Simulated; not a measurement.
# Ga2C: a trial structure relaxed

Aim: relax Ga2C from this start, YCd2 type (P-3m1, No. 164), and see where it ends.

Method: DFT PBE, scalar-relativistic, plane waves, PAW.

5 further runs of the same task are left out: 5 set aside as unsound or not needed.

### Step 1. The structure to begin with

The structure is trigonal, space group P-3m1 (No. 164). The conventional cell has a = 4.058 Å, b = 4.058 Å, c = 2.910 Å, α = 90.00°, β = 90.00°, γ = 120.00°. Around Ga (site symmetry 3m) lie 5 Ga at 2.35 to 2.91 Å and 6 C at 2.73 to 2.79 Å. Around C (site symmetry -3m) lie 12 Ga at 2.73 to 2.79 Å.

As a file:

```
CELL_PARAMETERS angstrom
4.05793 0.00000 0.00000
-2.02897 3.51427 0.00000
0.00000 0.00000 2.91004
ATOMIC_POSITIONS crystal
Ga 0.33333 0.66667 0.47830
Ga 0.66667 0.33333 0.52170
C 0.00000 0.00000 0.00000
```

### Step 2. A first look at the start

File input.yaml:

```yaml
crystal:
  lattice:
    - [4.0579315771, 0.0, 0.0]
    - [-2.0289657886, 3.5142718326, 0.0]
    - [0.0, 0.0, 2.9100396227]
  atoms:
    - { symbol: Ga, position: [0.3333333333, 0.6666666667, 0.4783] }
    - { symbol: Ga, position: [0.6666666667, 0.3333333333, 0.5217] }
    - { symbol: C, position: [0.0, 0.0, 0.0] }
basis:
  ecutwfc: 420
kpoints:
  mp_grid: { grid: [6, 6, 6] }
hamiltonian:
  xc: pbe
scf:
  occupations: { method: gaussian, width: 0.1 }
  lower_state_search: "off"
output:
  forces: true
  stress: true
  eigenvalues: true
```

On the command line:

```
$ dft run input.yaml --threads 1 --pin off --max-ram 2560MiB --backend cpu --events-out ev --progress --plain --runs-dir out
```

Log, cut to the lines that bear on the results:

```text
[...]
SCF converged after 6 iterations
Free energy (F): -7811.582092 eV
[...]
E sigma→0 (E₀):  -7811.575030 eV
Entropy (-TS):   -0.014124 eV (-4.708 meV/atom)
Fermi energy:    10.687877 eV
[...]
--- Forces (eV/Å), atoms counted from 1 ---
  atom   1  Ga     0.00000000    -0.00000000    -0.36590354
  atom   2  Ga    -0.00000000     0.00000000     0.36590354
  atom   3  C     -0.00000000     0.00000000    -0.00000000
[...]
--- Stress (GPa, compression-positive) ---
       12.796784       0.000000       0.000000
        0.000000      12.796784       0.000000
        0.000000       0.000000       4.571875
  P = ⅓ Tr σ = 10.0551 GPa (100.551 kbar)
--- Band table (eV; the first three rows and the last of 34) ---
  k-point 0: bands = ["-4.8875", "-4.6742", "-4.6742", "-4.5572", "-4.5572", "-4.4239", "-4.4239", "-4.4131", "-4.2412", "-4.2412", "-2.6230", "5.5019", "8.6434", "8.6434", "10.2556", "10.2556", "11.2306", "11.4582", "18.6658"]
[...]
```

It took 1.7 s on 1 thread of Arm Neoverse V1, shared host; peak memory 0.3 GiB.

The probe gives pressure 10.1 GPa, largest force 0.37 eV/Å, gap on this mesh none (metal). With stress or forces this large, a rough relaxation on a coarse mesh goes ahead of the careful one.

[end of part 1 of 3]
